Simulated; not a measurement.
**C9H17N: relaxing the atoms and harmonic vibrations**

The task, for C9H17N: 3 runs in a chain (relaxing the atoms and harmonic vibrations).

Method: DFT PBE+D3(BJ), Gaussian basis def2-SVP, and further levels as typed in the inputs.

## Step 1: Starting point

Bond lengths (14 of 28 bonds, heavy atoms first): C1–C2 1.524 Å, C2–C3 1.541 Å, C3–C4 1.517 Å, C4–C5 1.521 Å, C5–C6 1.535 Å, C6–C7 1.536 Å, C7–C8 1.535 Å, C4–C9 1.520 Å, C8–C9 1.523 Å, C2–N10 1.485 Å, C9–N10 1.465 Å, C1–H11 1.095 Å, C1–H12 1.095 Å, C1–H13 1.096 Å. Angles (14 of 57 angles, heavy atoms first): C1–C2–C3 112.4°, C1–C2–N10 110.8°, C3–C2–N10 106.7°, C2–C3–C4 103.1°, C3–C4–C5 117.6°, C3–C4–C9 101.7°, C5–C4–C9 110.6°, C4–C5–C6 109.4°, C5–C6–C7 112.9°, C6–C7–C8 112.9°, C7–C8–C9 109.3°, C4–C9–C8 110.1°, C4–C9–N10 102.3°, C8–C9–N10 116.5°.

Coordinates:

```xyz
27

C     3.2394    0.2675    0.7283
C     2.1520    0.2393   -0.3394
C     1.3479   -1.0749   -0.3245
C    -0.0258   -0.6312    0.1404
C    -1.2173   -1.4817   -0.2707
C    -2.5139   -0.7966    0.1820
C    -2.6088    0.6660   -0.2764
C    -1.3529    1.4804    0.0641
C    -0.1232    0.7577   -0.4707
N     1.1776    1.3395   -0.1300
H     3.9660   -0.5338    0.5570
H     3.7804    1.2198    0.7103
H     2.8221    0.1333    1.7326
H     2.6216    0.3653   -1.3223
H     1.7706   -1.8395    0.3350
H     1.2957   -1.4896   -1.3386
H    -0.0115   -0.5620    1.2392
H    -1.2358   -1.6166   -1.3591
H    -1.1465   -2.4791    0.1773
H    -3.3769   -1.3567   -0.1953
H    -2.5701   -0.8280    1.2775
H    -2.7649    0.6874   -1.3624
H    -3.4870    1.1372    0.1792
H    -1.4292    2.4821   -0.3739
H    -1.2851    1.6081    1.1518
H    -0.1987    0.6996   -1.5662
H     1.1744    1.6066    0.8548
```

## Step 2: Relaxing the atoms: C9H17N

The input, input.yaml:

```yaml
relax:
  f_tol: 0.01
  max_steps: 200
crystal:
  periodic: [false, false, false]
  atoms:
    - { symbol: C, position_ang: [3.239363, 0.26749, 0.72832] }
    - { symbol: C, position_ang: [2.152019, 0.239341, -0.339448] }
    - { symbol: C, position_ang: [1.347869, -1.074914, -0.324511] }
    - { symbol: C, position_ang: [-0.025777, -0.63119, 0.140401] }
    - { symbol: C, position_ang: [-1.217288, -1.481741, -0.270699] }
    - { symbol: C, position_ang: [-2.513874, -0.796576, 0.182026] }
    - { symbol: C, position_ang: [-2.608809, 0.66597, -0.276431] }
    - { symbol: C, position_ang: [-1.352869, 1.480397, 0.064127] }
    - { symbol: C, position_ang: [-0.123234, 0.757677, -0.470654] }
    - { symbol: "N", position_ang: [1.177568, 1.339498, -0.130026] }
    - { symbol: H, position_ang: [3.966029, -0.53377, 0.556977] }
    - { symbol: H, position_ang: [3.780354, 1.219776, 0.710257] }
    - { symbol: H, position_ang: [2.822122, 0.133256, 1.732602] }
    - { symbol: H, position_ang: [2.62155, 0.365295, -1.322324] }
    - { symbol: H, position_ang: [1.77062, -1.839518, 0.334997] }
    - { symbol: H, position_ang: [1.295681, -1.489564, -1.338648] }
    - { symbol: H, position_ang: [-0.011517, -0.562009, 1.239238] }
    - { symbol: H, position_ang: [-1.235793, -1.616632, -1.359069] }
    - { symbol: H, position_ang: [-1.14654, -2.479075, 0.17734] }
    - { symbol: H, position_ang: [-3.376851, -1.35671, -0.195327] }
    - { symbol: H, position_ang: [-2.570073, -0.82799, 1.277455] }
    - { symbol: H, position_ang: [-2.764862, 0.687379, -1.362355] }
    - { symbol: H, position_ang: [-3.487045, 1.137152, 0.179177] }
    - { symbol: H, position_ang: [-1.42921, 2.482104, -0.373899] }
    - { symbol: H, position_ang: [-1.285115, 1.608111, 1.151823] }
    - { symbol: H, position_ang: [-0.198693, 0.699638, -1.566158] }
    - { symbol: H, position_ang: [1.174375, 1.606605, 0.854807] }
basis:
  gaussian: { orbitals: def2-SVP }
hamiltonian:
  xc: pbe
  dispersion: d3bj
```

Started as:

```sh
> dft run input.yaml --threads 2 --pin off --max-ram 6144MiB --backend cpu --events-out ev --progress --plain --runs-dir out
```

Standard output:

```text
Warning: RAYON_NUM_THREADS=2 ignored (pool sized by the plan → 2); use --threads N
The last accepted step is kept in <dir> (removed where the run ends without a failure and the disk answers)
Engine: dft, aarch64-unknown-linux-gnu
Functional definition: PBE
  parameter kappa = 0.804
  parameter beta = 0.06672455060314922
  exchange = pbe_x(kappa = kappa, mu = beta*pi^2/3)
  correlation = pbe_c(beta = beta)
2580 factors; their error is unknown
mean field evaluation 1: about -11054.6216 eV, gradient 9.4e1 eV
mean field evaluation 2: about -11017.6045 eV, gradient 1.5e2 eV
mean field evaluation 4: about -11077.5913 eV, gradient 9.1e0 eV
mean field evaluation 8: about -11077.7810 eV, gradient 4.9e-1 eV
mean field evaluation 16: about -11077.6380 eV, gradient 1.0e-3 eV
mean field -11077.63800889 eV, -407.0956881341 hartree, gradient 1.9e-5 eV, S^2 0.000000; 0 other end points of the search recorded, 0 dependent functions left out
the calculation of the forces begins
reference -11077.63805116 eV, -407.0956896874 hartree; 39, 39 occupied and 186, 186 virtual orbitals, 2580 factors
relax step   1: F+E_penalty+E_count = -11078.41879787 eV  Δ(F+E_penalty+E_count) = +0.000e0 eV  max|allowed force component| = 1.530e0 eV/Å  Δτ_max = 0.0000 Å  (32 SCF iters, accepted)
these checks for a lower state are left out or cut short: starts, cluster_reference, orbital_swaps, neighbouring_geometries, increment
2580 factors; their error is unknown
mean field -11077.79985254 eV, -407.1016357785 hartree, gradient 9.9e-6 eV, S^2 0.000000; 0 other end points of the search recorded, 0 dependent functions left out
the calculation of the forces begins
reference -11077.79989516 eV, -407.1016373446 hartree; 39, 39 occupied and 186, 186 virtual orbitals, 2580 factors
relax step   2: F+E_penalty+E_count = -11078.57210419 eV  Δ(F+E_penalty+E_count) = -1.533e-1 eV  max|allowed force component| = 2.897e-1 eV/Å  Δτ_max = 0.0848 Å  (30 SCF iters, accepted)
these checks for a lower state are left out or cut short: starts, cluster_reference, orbital_swaps, neighbouring_geometries, increment
2580 factors; their error is unknown
mean field evaluation 32: about -11077.8140 eV, gradient 5.6e-1 eV
mean field -11077.81473881 eV, -407.1021828388 hartree, gradient 1.0e-5 eV, S^2 0.000000; 0 other end points of the search recorded, 0 dependent functions left out
the calculation of the forces begins
reference -11077.81478142 eV, -407.1021844047 hartree; 39, 39 occupied and 186, 186 virtual orbitals, 2580 factors
relax step   3: F+E_penalty+E_count = -11078.58618684 eV  Δ(F+E_penalty+E_count) = -1.408e-2 eV  max|allowed force component| = 1.183e-1 eV/Å  Δτ_max = 0.0270 Å  (31 SCF iters, accepted)
these checks for a lower state are left out or cut short: starts, cluster_reference, orbital_swaps, neighbouring_geometries, increment
2580 factors; their error is unknown
mean field -11077.81564044 eV, -407.1022159729 hartree, gradient 1.0e-5 eV, S^2 0.000000; 0 other end points of the search recorded, 0 dependent functions left out
the calculation of the forces begins
reference -11077.81568301 eV, -407.1022175374 hartree; 39, 39 occupied and 186, 186 virtual orbitals, 2580 factors
relax step   4: F+E_penalty+E_count = -11078.58763159 eV  Δ(F+E_penalty+E_count) = -1.445e-3 eV  max|allowed force component| = 5.975e-2 eV/Å  Δτ_max = 0.0371 Å  (30 SCF iters, accepted)
these checks for a lower state are left out or cut short: starts, cluster_reference, orbital_swaps, neighbouring_geometries, increment
2580 factors; their error is unknown
mean field -11077.81675605 eV, -407.1022569711 hartree, gradient 1.0e-5 eV, S^2 0.000000; 0 other end points of the search recorded, 0 dependent functions left out
the calculation of the forces begins
reference -11077.81679866 eV, -407.1022585368 hartree; 39, 39 occupied and 186, 186 virtual orbitals, 2580 factors
relax step   5: F+E_penalty+E_count = -11078.58823820 eV  Δ(F+E_penalty+E_count) = -6.066e-4 eV  max|allowed force component| = 3.998e-2 eV/Å  Δτ_max = 0.0273 Å  (31 SCF iters, accepted)
these checks for a lower state are left out or cut short: starts, cluster_reference, orbital_swaps, neighbouring_geometries, increment
2580 factors; their error is unknown
mean field -11077.81710059 eV, -407.1022696327 hartree, gradient 1.0e-5 eV, S^2 0.000000; 0 other end points of the search recorded, 0 dependent functions left out
the calculation of the forces begins
reference -11077.81714321 eV, -407.1022711990 hartree; 39, 39 occupied and 186, 186 virtual orbitals, 2580 factors
relax step   6: F+E_penalty+E_count = -11078.58843140 eV  Δ(F+E_penalty+E_count) = -1.932e-4 eV  max|allowed force component| = 2.310e-2 eV/Å  Δτ_max = 0.0136 Å  (31 SCF iters, accepted)
these checks for a lower state are left out or cut short: starts, cluster_reference, orbital_swaps, neighbouring_geometries, increment
2580 factors; their error is unknown
mean field evaluation 64: about -11077.8176 eV, gradient 1.0e-5 eV
mean field -11077.81760881 eV, -407.1022883094 hartree, gradient 1.0e-5 eV, S^2 0.000000; 0 other end points of the search recorded, 0 dependent functions left out
the calculation of the forces begins
reference -11077.81765146 eV, -407.1022898768 hartree; 39, 39 occupied and 186, 186 virtual orbitals, 2580 factors
relax step   7: F+E_penalty+E_count = -11078.58863060 eV  Δ(F+E_penalty+E_count) = -1.992e-4 eV  max|allowed force component| = 2.005e-2 eV/Å  Δτ_max = 0.0270 Å  (30 SCF iters, accepted)
these checks for a lower state are left out or cut short: starts, cluster_reference, orbital_swaps, neighbouring_geometries, increment
2580 factors; their error is unknown
mean field -11077.81800466 eV, -407.1023028567 hartree, gradient 1.0e-5 eV, S^2 0.000000; 0 other end points of the search recorded, 0 dependent functions left out
the calculation of the forces begins
reference -11077.81804735 eV, -407.1023044253 hartree; 39, 39 occupied and 186, 186 virtual orbitals, 2580 factors
relax step   8: F+E_penalty+E_count = -11078.58876343 eV  Δ(F+E_penalty+E_count) = -1.328e-4 eV  max|allowed force component| = 1.468e-2 eV/Å  Δτ_max = 0.0272 Å  (30 SCF iters, accepted)
these checks for a lower state are left out or cut short: starts, cluster_reference, orbital_swaps, neighbouring_geometries, increment
2580 factors; their error is unknown
mean field -11077.81816954 eV, -407.1023089158 hartree, gradient 1.0e-5 eV, S^2 0.000000; 0 other end points of the search recorded, 0 dependent functions left out
the calculation of the forces begins
reference -11077.81821224 eV, -407.1023104850 hartree; 39, 39 occupied and 186, 186 virtual orbitals, 2580 factors
relax step   9: F+E_penalty+E_count = -11078.58880707 eV  Δ(F+E_penalty+E_count) = -4.363e-5 eV  max|allowed force component| = 1.374e-2 eV/Å  Δτ_max = 0.0142 Å  (31 SCF iters, accepted)
these checks for a lower state are left out or cut short: starts, cluster_reference, orbital_swaps, neighbouring_geometries, increment
2580 factors; their error is unknown
mean field -11077.81814662 eV, -407.1023080736 hartree, gradient 1.0e-5 eV, S^2 0.000000; 0 other end points of the search recorded, 0 dependent functions left out
the calculation of the forces begins
reference -11077.81818933 eV, -407.1023096428 hartree; 39, 39 occupied and 186, 186 virtual orbitals, 2580 factors
relax step  10: F+E_penalty+E_count = -11078.58882377 eV  Δ(F+E_penalty+E_count) = -1.670e-5 eV  max|allowed force component| = 6.402e-3 eV/Å  Δτ_max = 0.0024 Å  (32 SCF iters, accepted)
2580 factors; their error is unknown
mean field evaluation 96: about -11077.7764 eV, gradient 9.0e0 eV
mean field -11077.81814662 eV, -407.1023080736 hartree, gradient 1.0e-5 eV, S^2 0.000000; 1 other end points of the search recorded, 0 dependent functions left out
the calculation of the forces begins
reference -11077.81818933 eV, -407.1023096428 hartree; 39, 39 occupied and 186, 186 virtual orbitals, 2580 factors
Total energy: -11078.58886647 eV, -407.1306315055 hartree
Atom 0 at     3.319846     0.319497     0.670617 Å, force    -0.002347     0.000026     0.002512 eV/Å
Atom 1 at     2.156012     0.244229    -0.310888 Å, force     0.003077     0.005025    -0.006402 eV/Å
Atom 2 at     1.357936    -1.113857    -0.265345 Å, force    -0.000827    -0.001968     0.001921 eV/Å
Atom 3 at    -0.058942    -0.690465     0.143115 Å, force    -0.002576    -0.003122     0.000381 eV/Å
Atom 4 at    -1.272432    -1.507315    -0.293365 Å, force    -0.000374    -0.001061     0.001502 eV/Å
Atom 5 at    -2.556201    -0.785167     0.157470 Å, force    -0.001208    -0.000967    -0.001193 eV/Å
Atom 6 at    -2.611461     0.680475    -0.311471 Å, force    -0.000803     0.000826     0.000594 eV/Å
Atom 7 at    -1.360481     1.485346     0.088293 Å, force     0.000677    -0.001300     0.000044 eV/Å
Atom 8 at    -0.120884     0.750907    -0.401587 Å, force     0.005658     0.003150    -0.001654 eV/Å
Atom 9 at     1.179315     1.337975    -0.080029 Å, force    -0.000193    -0.003531     0.004336 eV/Å
Atom 10 at     4.097416    -0.432780     0.431263 Å, force    -0.001240     0.000917    -0.000177 eV/Å
Atom 11 at     3.792829     1.322324     0.645036 Å, force    -0.000844    -0.000954    -0.000224 eV/Å
Atom 12 at     2.972939     0.127748     1.709287 Å, force     0.001186     0.000386    -0.002513 eV/Å
Atom 13 at     2.560607     0.373342    -1.339988 Å, force    -0.000490    -0.000144     0.002903 eV/Å
Atom 14 at     1.809661    -1.842616     0.438414 Å, force    -0.001546     0.001194    -0.001182 eV/Å
Atom 15 at     1.344256    -1.591925    -1.267631 Å, force    -0.000331     0.001962     0.002431 eV/Å
Atom 16 at    -0.091884    -0.597541     1.255459 Å, force     0.000737    -0.000609    -0.001031 eV/Å
Atom 17 at    -1.264464    -1.610138    -1.402526 Å, force    -0.000104     0.000251     0.000880 eV/Å
Atom 18 at    -1.242255    -2.538311     0.118804 Å, force    -0.000368    -0.000209    -0.000377 eV/Å
Atom 19 at    -3.453999    -1.329604    -0.203318 Å, force     0.000523     0.000275     0.000474 eV/Å
Atom 20 at    -2.605605    -0.810275     1.269448 Å, force     0.000433    -0.000046    -0.000967 eV/Å
Atom 21 at    -2.706509     0.701182    -1.420280 Å, force     0.000202    -0.000062     0.000888 eV/Å
Atom 22 at    -3.525329     1.170186     0.084778 Å, force    -0.000012    -0.000027    -0.000329 eV/Å
Atom 23 at    -1.401017     2.514855    -0.324257 Å, force     0.000552    -0.000283     0.000071 eV/Å
Atom 24 at    -1.312167     1.582493     1.197724 Å, force    -0.000254     0.000056    -0.000693 eV/Å
Atom 25 at    -0.186918     0.679979    -1.516346 Å, force    -0.000029     0.000084     0.000684 eV/Å
Atom 26 at     1.179730     1.559455     0.927321 Å, force     0.000505     0.000132    -0.002881 eV/Å
Dipole moment:    -0.068280    -0.163810     0.140988 e Å
```

Run time: 84 s. Hardware: 2 threads of Arm Neoverse V2, shared host; peak memory 0.39 GiB.

Step by step:

```
step  energy from step 1 (eV)  largest force component (eV/Å)
   1                   0.0000                          1.5297
   2                  -0.1533                          0.2897
   3                  -0.1674                          0.1183
   4                  -0.1688                          0.0597
   5                  -0.1694                          0.0400
   6                  -0.1696                          0.0231
   7                  -0.1698                          0.0200
   8                  -0.1700                          0.0147
   9                  -0.1700                          0.0137
  10                  -0.1700                          0.0064
```

Step 1 is the start.

Before: Bond lengths (14 of 28 bonds, heavy atoms first): C1–C2 1.524 Å, C2–C3 1.541 Å, C3–C4 1.517 Å, C4–C5 1.521 Å, C5–C6 1.535 Å, C6–C7 1.536 Å, C7–C8 1.535 Å, C4–C9 1.520 Å, C8–C9 1.523 Å, C2–N10 1.485 Å, C9–N10 1.465 Å, C1–H11 1.095 Å, C1–H12 1.095 Å, C1–H13 1.096 Å. Angles (14 of 57 angles, heavy atoms first): C1–C2–C3 112.4°, C1–C2–N10 110.8°, C3–C2–N10 106.7°, C2–C3–C4 103.1°, C3–C4–C5 117.6°, C3–C4–C9 101.7°, C5–C4–C9 110.6°, C4–C5–C6 109.4°, C5–C6–C7 112.9°, C6–C7–C8 112.9°, C7–C8–C9 109.3°, C4–C9–C8 110.1°, C4–C9–N10 102.3°, C8–C9–N10 116.5°.

After: Bond lengths (14 of 28 bonds, heavy atoms first): C1–C2 1.524 Å, C2–C3 1.576 Å, C3–C4 1.534 Å, C4–C5 1.527 Å, C5–C6 1.540 Å, C6–C7 1.540 Å, C7–C8 1.540 Å, C4–C9 1.542 Å, C8–C9 1.522 Å, C2–N10 1.484 Å, C9–N10 1.462 Å, C1–H11 1.108 Å, C1–H12 1.109 Å, C1–H13 1.112 Å. Angles (14 of 57 angles, heavy atoms first): C1–C2–C3 114.2°, C1–C2–N10 111.5°, C3–C2–N10 107.3°, C2–C3–C4 103.7°, C3–C4–C5 120.7°, C3–C4–C9 101.6°, C5–C4–C9 111.5°, C4–C5–C6 109.1°, C5–C6–C7 112.8°, C6–C7–C8 112.9°, C7–C8–C9 109.0°, C4–C9–C8 111.7°, C4–C9–N10 105.2°, C8–C9–N10 117.4°.

(Part 1 of 2 ends here.)
